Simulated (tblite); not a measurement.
**CH5AlBN (SMILES [CH3][Al]1[BH][NH]1): GFN2-xTB**

Wanted: the response to a field of CH5AlBN. Input form: a Python script.

The calculation is run with tblite 0.8.0.

30 further runs of the same task are left out: 30 set aside as unsound or not needed.

## 1. Starting point

The species is CH5AlBN (9 atoms), meant as a singlet with charge 0. SMILES: `[CH3][Al]1[BH][NH]1`. The shape comes from GFN2-xTB, which is rough for such elements, and wasn't checked as a minimum.

Bond lengths: C1–Al2 2.002 Å, Al2–B3 1.981 Å, Al2–N4 1.873 Å, B3–N4 1.410 Å, C1–H5 1.098 Å, C1–H6 1.099 Å, C1–H7 1.098 Å, B3–H8 1.175 Å, N4–H9 1.019 Å. Some angles: C1–Al2–B3 173.5°, C1–Al2–N4 130.8°, B3–Al2–N4 42.8°, Al2–B3–N4 64.5°, Al2–N4–B3 72.7°, Al2–C1–H5 112.4°, Al2–C1–H6 111.4°, Al2–C1–H7 112.4°, Al2–B3–H8 164.5°, N4–B3–H8 131.0°.

## 2. The response to a field at GFN2-xTB

molecule.xyz reads:

```xyz
9

C     -0.516190     1.384550    -1.216600
Al     0.185810    -0.270300    -0.336310
B      0.820520    -1.815300     0.729010
N      0.169030    -0.801130     1.459710
H     -1.082170     1.163790    -2.131200
H     -1.191540     1.937550    -0.549140
H      0.285750     2.079330    -1.500160
H      1.299290    -2.830330     1.076640
H      0.029500    -0.848150     2.468040
```

calc.py reads:

```python
# GFN2-xTB finite-field polarizability
import json
import numpy as np
from tblite.interface import Calculator
from tblite.library import ffi
from tblite.interface import symbols_to_numbers

symbols = list(map(str, np.loadtxt("molecule.xyz", skiprows=2, usecols=0, dtype=str, ndmin=1)))
numbers = np.array(symbols_to_numbers(symbols))
positions = np.loadtxt("molecule.xyz", skiprows=2, usecols=(1, 2, 3), ndmin=2) / 0.5291772

def dipole(field):
    tb = Calculator("GFN2-xTB", numbers, positions, charge=0, uhf=0)
    tb.set("verbosity", 0)
    tb.set("accuracy", 0.01)
    tb.add("electric-field", ffi.new("double[3]", list(field)))
    return tb.singlepoint()

F = 0.001  # field step, atomic units
wfn = dipole([0.0, 0.0, 0.0])
alpha = np.array([(dipole(F * v).get('dipole') - dipole(-F * v).get('dipole')) / (2 * F) for v in np.eye(3)])
print(f"E = {wfn.get('energy'):.8f} Eh")
print("polarizability tensor (bohr^3)")
for row in alpha:
    print("".join(f"{v:12.4f}" for v in row))
w = np.linalg.eigvalsh((alpha + alpha.T) / 2)
print("principal values", np.round(w, 3), " isotropic %.3f" % w.mean())
out = {k: np.asarray(wfn.get(k)).tolist() for k in ("energy", "gradient", "charges", "dipole", "orbital-energies", "orbital-occupations")}
out.update(symbols=symbols, positions=(positions * 0.529177210903).tolist(), alpha=alpha.tolist())
json.dump(out, open("results.json", "w"))
```

The run is started by

```
python calc.py
```

Output:

```text
E = -9.86346667 Eh
polarizability tensor (bohr^3)
     35.8489    -11.4870      6.7170
    -11.4867     59.5173    -19.7528
      6.7172    -19.7531     51.6037
principal values [31.    36.313 79.657]  isotropic 48.990
```

Run time: 0.27 s. Hardware: 1 thread of Intel Xeon at 2.70GHz, shared host.

## 3. What came out

Level: GFN2-xTB.

| quantity | value |
| --- | --- |
| total energy | -9.86347 Eh |
| dipole moment | 1.34 D |
| HOMO energy | -8.41 eV |
| LUMO energy | -5.76 eV |
| HOMO–LUMO gap | 2.66 eV |
| largest force on an atom | 0.021 eV/Å |
| mean static polarisability | 49.0 bohr³ |

**Reading.** Mulliken charges run from -0.39 on N4 to +0.21 on Al2.
